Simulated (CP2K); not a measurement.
# PBE/DZVP-MOLOPT-SR-GTH (core potential) run of SiH4O4 (orthosilicic acid)

Aim: the vertical ionisation energy of SiH4O4 (orthosilicic acid) at PBE/DZVP-MOLOPT-SR-GTH (core potential), from 2 runs. 

The results are computed with CP2K 2026.2.

1 further run of the same task is left out (set aside as unsound or not needed).

### Step 1. The system as given

SiH4O4 has 9 atoms, charge 0, and is taken as a singlet. SMILES: `O[Si](O)(O)O`. Geometry: relaxed at PBE0-D4/def2-TZVP. This is one conformer, not always the lowest.

Bond lengths: O1–Si2 1.631 Å, Si2–O3 1.631 Å, Si2–O4 1.631 Å, Si2–O5 1.631 Å, O1–H6 0.958 Å, O3–H7 0.958 Å, O4–H8 0.958 Å, O5–H9 0.958 Å. Angles: O1–Si2–O3 106.4°, O1–Si2–O4 115.8°, O1–Si2–O5 106.4°, O3–Si2–O4 106.4°, O3–Si2–O5 115.8°, O4–Si2–O5 106.4°, Si2–O1–H6 116.6°, Si2–O3–H7 116.6°, Si2–O4–H8 116.6°, Si2–O5–H9 116.6°.

### Step 2. A single-point energy at PBE/DZVP-MOLOPT-SR-GTH (core potential)

qs.inp reads:

```
&GLOBAL
    PROJECT qs
    RUN_TYPE ENERGY
    PRINT_LEVEL MEDIUM
&END GLOBAL
&FORCE_EVAL
    METHOD QS
    &DFT
        BASIS_SET_FILE_NAME BASIS_MOLOPT
        POTENTIAL_FILE_NAME GTH_POTENTIALS
        &QS
            METHOD GPW
            EPS_DEFAULT 1.0E-10
        &END QS
        &MGRID
            CUTOFF 400
            REL_CUTOFF 50
            NGRIDS 4
        &END MGRID
        &POISSON
            PERIODIC NONE
            POISSON_SOLVER MULTIPOLE
        &END POISSON
        &SCF
            SCF_GUESS ATOMIC
            EPS_SCF 1.0E-06
            MAX_SCF 150
            ADDED_MOS 10
            &DIAGONALIZATION
                ALGORITHM STANDARD
            &END DIAGONALIZATION
            &MIXING
                METHOD PULAY_MIXING
                ALPHA 0.4
                NBUFFER 4
            &END MIXING
        &END SCF
        &XC
            &XC_FUNCTIONAL PBE
            &END XC_FUNCTIONAL
        &END XC
        &PRINT
            &MOMENTS
                PERIODIC F
                REFERENCE COM
                MAX_MOMENT 1
            &END MOMENTS
            &MO ON
                ENERGIES T
                OCCUPATION_NUMBERS T
                NDIGITS 6
                &EACH
                    QS_SCF 0
                &END EACH
                ADD_LAST NUMERIC
            &END MO
            &HIRSHFELD OFF
            &END HIRSHFELD
        &END PRINT
    &END DFT
    &SUBSYS
        &CELL
            ABC 10.2 10.4 10.6
            PERIODIC NONE
        &END CELL
        &COORD
            SCALED T
            O    0.34336618   0.60997163   0.41684764
            Si   0.43837206   0.53532548   0.51661368
            O    0.58813676   0.57702260   0.48150896
            O    0.43414167   0.37866106   0.51096651
            O    0.38784167   0.57564663   0.65713255
            H    0.37567892   0.61895240   0.33243538
            H    0.65663382   0.52232548   0.51225991
            H    0.36307304   0.33761779   0.55422877
            H    0.35809755   0.66238221   0.66756462
        &END COORD
        &KIND O
            BASIS_SET DZVP-MOLOPT-SR-GTH-q6
            POTENTIAL GTH-PBE-q6
        &END KIND
        &KIND Si
            BASIS_SET DZVP-MOLOPT-SR-GTH-q4
            POTENTIAL GTH-PBE-q4
        &END KIND
        &KIND H
            BASIS_SET DZVP-MOLOPT-SR-GTH-q1
            POTENTIAL GTH-PBE-q1
        &END KIND
    &END SUBSYS
&END FORCE_EVAL
```

Started as:

```console
$ OMP_NUM_THREADS=1 cp2k.psmp -i qs.inp > qs.out 2>&1
```

Log:

```text
CP2K| version string:                                       CP2K version 2026.2
[...]
 GLOBAL| Method name                                                        CP2K
[...]
 GLOBAL| Run type                                                         ENERGY
[...]
 DFT| Spin restricted Kohn-Sham (RKS) calculation                            RKS
 DFT| Multiplicity                                                             1
[...]
 DFT| Charge                                                                   0
[...]
 FUNCTIONAL| PBE:
 QS| Method:                                                                 GPW
[...]
 QS| Density cutoff [a.u.]:                                                200.0
[...]
 QS| Relative density cutoff [a.u.]:                                        25.0
[...]
                             - Atoms:                                          9
[...]
                             - Spherical basis functions:                     85
[...]
 Number of electrons:                                                         32
[...]
     1 NoMix/Diag. 0.40E+00    1.0     1.56050196       -70.0891884202 -7.01E+01
[...]
    21 Pulay/Diag. 0.40E+00    1.1     0.00000064       -70.5892484227 -3.70E-06
  *** SCF run converged in    21 steps ***
[...]
  Overlap energy of the core charge distribution:               0.00000016097868
  Self energy of the core charge distribution:               -182.00471657961407
  Core Hamiltonian energy:                                     52.28446403872498
  Hartree energy:                                              76.01287184694226
  Exchange-correlation energy:                                -16.88186788970329
  Total energy:                                               -70.58924842267143
[...]
                     Mulliken Population Analysis
 #  Atom  Element  Kind  Atomic population                           Net charge
       1     O        1          6.366114                             -0.366114
       2     Si       2          3.153212                              0.846788
       3     O        1          6.365509                             -0.365509
       4     O        1          6.365660                             -0.365660
       5     O        1          6.366109                             -0.366109
       6     H        3          0.845768                              0.154232
       7     H        3          0.845694                              0.154306
       8     H        3          0.845958                              0.154042
       9     H        3          0.845975                              0.154025
 # Total charge                             32.000000                  0.000000
[...]
  Dipole moment [Debye]
    X=  0.7352429E-02 Y= -0.3472909E-02 Z= -0.3056758E-02  Total=      0.0086869
 ENERGY| Total FORCE_EVAL ( QS ) energy [hartree]            -70.589248422671432
[...]
```

It took 25 s on 1 thread of Arm Neoverse V2, shared host; peak memory 1.1 GiB.

### Step 3. The doublet cation, same level

molecule.xyz reads:

```xyz
9

O     -0.969050     0.776350    -1.057560
Si     0.000010     0.000030    -0.000040
O      1.527610     0.433680    -0.372150
O     -0.043140    -1.629280    -0.059900
O     -0.515400     0.419370     1.489460
H     -0.639460     0.869750    -1.952330
H      2.226280    -0.135170    -0.046190
H     -0.768040    -2.056130     0.398680
H     -0.818790     1.321420     1.600040
```

gas.inp reads:

```
&GLOBAL
 PROJECT_NAME gas
 RUN_TYPE ENERGY
 PRINT_LEVEL MEDIUM
&END GLOBAL

&FORCE_EVAL
 METHOD Quickstep
 &DFT
  BASIS_SET_FILE_NAME BASIS_MOLOPT
  POTENTIAL_FILE_NAME GTH_POTENTIALS
  CHARGE 1
  MULTIPLICITY 2
  UKS T
  &QS
   METHOD GPW
   EPS_DEFAULT 1.0E-10
  &END QS
  &MGRID
   CUTOFF 400
   REL_CUTOFF 50
   NGRIDS 4
  &END MGRID
  &POISSON
   PERIODIC NONE
   POISSON_SOLVER MULTIPOLE
  &END POISSON
  &SCF
   SCF_GUESS ATOMIC
   EPS_SCF 1.0E-05
   MAX_SCF 40
   &OT ON
    MINIMIZER DIIS
    PRECONDITIONER FULL_ALL
   &END OT
   &OUTER_SCF
    EPS_SCF 1.0E-05
    MAX_SCF 2
   &END OUTER_SCF
  &END SCF
  &XC
   &XC_FUNCTIONAL PBE
   &END XC_FUNCTIONAL
  &END XC
  &PRINT
   &MOMENTS
    PERIODIC F
    REFERENCE COM
    MAX_MOMENT 1
   &END MOMENTS
   &MO_CUBES
    NLUMO 2
    NHOMO -1
    WRITE_CUBE F
   &END MO_CUBES
   &HIRSHFELD OFF
   &END HIRSHFELD
  &END PRINT
 &END DFT
 &SUBSYS
  &CELL
   ABC [angstrom] 10.2 10.4 10.6
   PERIODIC NONE
  &END CELL
  &TOPOLOGY
   COORD_FILE_NAME molecule.xyz
   COORD_FILE_FORMAT XYZ
   &CENTER_COORDINATES
   &END CENTER_COORDINATES
  &END TOPOLOGY
  &KIND O
   BASIS_SET DZVP-MOLOPT-SR-GTH-q6
   POTENTIAL GTH-PBE-q6
  &END KIND
  &KIND Si
   BASIS_SET DZVP-MOLOPT-SR-GTH-q4
   POTENTIAL GTH-PBE-q4
  &END KIND
  &KIND H
   BASIS_SET DZVP-MOLOPT-SR-GTH-q1
   POTENTIAL GTH-PBE-q1
  &END KIND
 &END SUBSYS
&END FORCE_EVAL
```

Started as:

```console
$ OMP_NUM_THREADS=1 cp2k.psmp gas.inp > gas.out
```

Log (excerpt; [...] marks lines left out):

```text
CP2K| version string:                                       CP2K version 2026.2
[...]
 GLOBAL| Method name                                                        CP2K
[...]
 GLOBAL| Run type                                                         ENERGY
[...]
 DFT| Spin unrestricted (spin-polarized) Kohn-Sham calculation               UKS
 DFT| Multiplicity                                                             2
[...]
 DFT| Charge                                                                   1
[...]
 FUNCTIONAL| PBE:
 QS| Method:                                                                 GPW
[...]
 QS| Density cutoff [a.u.]:                                                200.0
[...]
 QS| Relative density cutoff [a.u.]:                                        25.0
[...]
                             - Atoms:                                          9
[...]
                             - Spherical basis functions:                     85
[...]
 Number of electrons:                                                         16
[...]
     1 OT DIIS     0.15E+00    1.5     0.08526621       -67.6826906201 -6.77E+01
[...]
    34 OT DIIS     0.15E+00    1.8     0.00000804       -70.1930041893 -9.03E-08
  *** SCF run converged in    34 steps ***
[...]
  Overlap energy of the core charge distribution:               0.00000016097870
  Self energy of the core charge distribution:               -182.00471657961407
  Core Hamiltonian energy:                                     51.92734890881707
  Hartree energy:                                              76.37955743593687
  Exchange-correlation energy:                                -16.49519411540407
  Total energy:                                               -70.19300418928549
[...]
                     Mulliken Population Analysis
 #  Atom  Element  Kind  Atomic population (alpha,beta) Net charge  Spin moment
       1     O        1         3.232106     2.958654    -0.190760     0.273452
       2     Si       2         1.499878     1.572239     0.927883    -0.072360
       3     O        1         3.232098     2.960147    -0.192245     0.271950
       4     O        1         3.232433     2.957694    -0.190127     0.274738
[...]
  Dipole moment [Debye]
    X= -0.4089951E-01 Y= -0.4934856E-01 Z= -0.5740000E-01  Total=      0.0860396
[...]
 HOMO - LUMO gap [eV] :    0.043223
 ENERGY| Total FORCE_EVAL ( QS ) energy [hartree]            -70.193004189285489
[...]
```

Wall time 68 s (1 thread of Arm Neoverse V2, shared host); peak memory 1 GiB.

### Step 4. Outcome

Level: PBE/DZVP-MOLOPT-SR-GTH (core potential).

```
                                          quantity         value
                      singlet SiH4O4: total energy  -70.58925 Eh
                     singlet SiH4O4: dipole moment        0.01 D
                       singlet SiH4O4: HOMO energy      -7.50 eV
                       singlet SiH4O4: LUMO energy       1.97 eV
                     singlet SiH4O4: HOMO–LUMO gap       9.47 eV
                      doublet cation: total energy  -70.19300 Eh
doublet cation: HOMO energy (highest over α and β)     -14.11 eV
 doublet cation: LUMO energy (lowest over α and β)     -14.07 eV
                              doublet cation: ⟨S²⟩         0.754
vertical ionisation energy (to the doublet cation)     10.782 eV
```

What this shows: Removing an electron at fixed nuclei costs 10.78 eV (1040 kJ/mol). The negative HOMO energy of the first species, 7.50 eV, lies 3.28 eV below that difference.
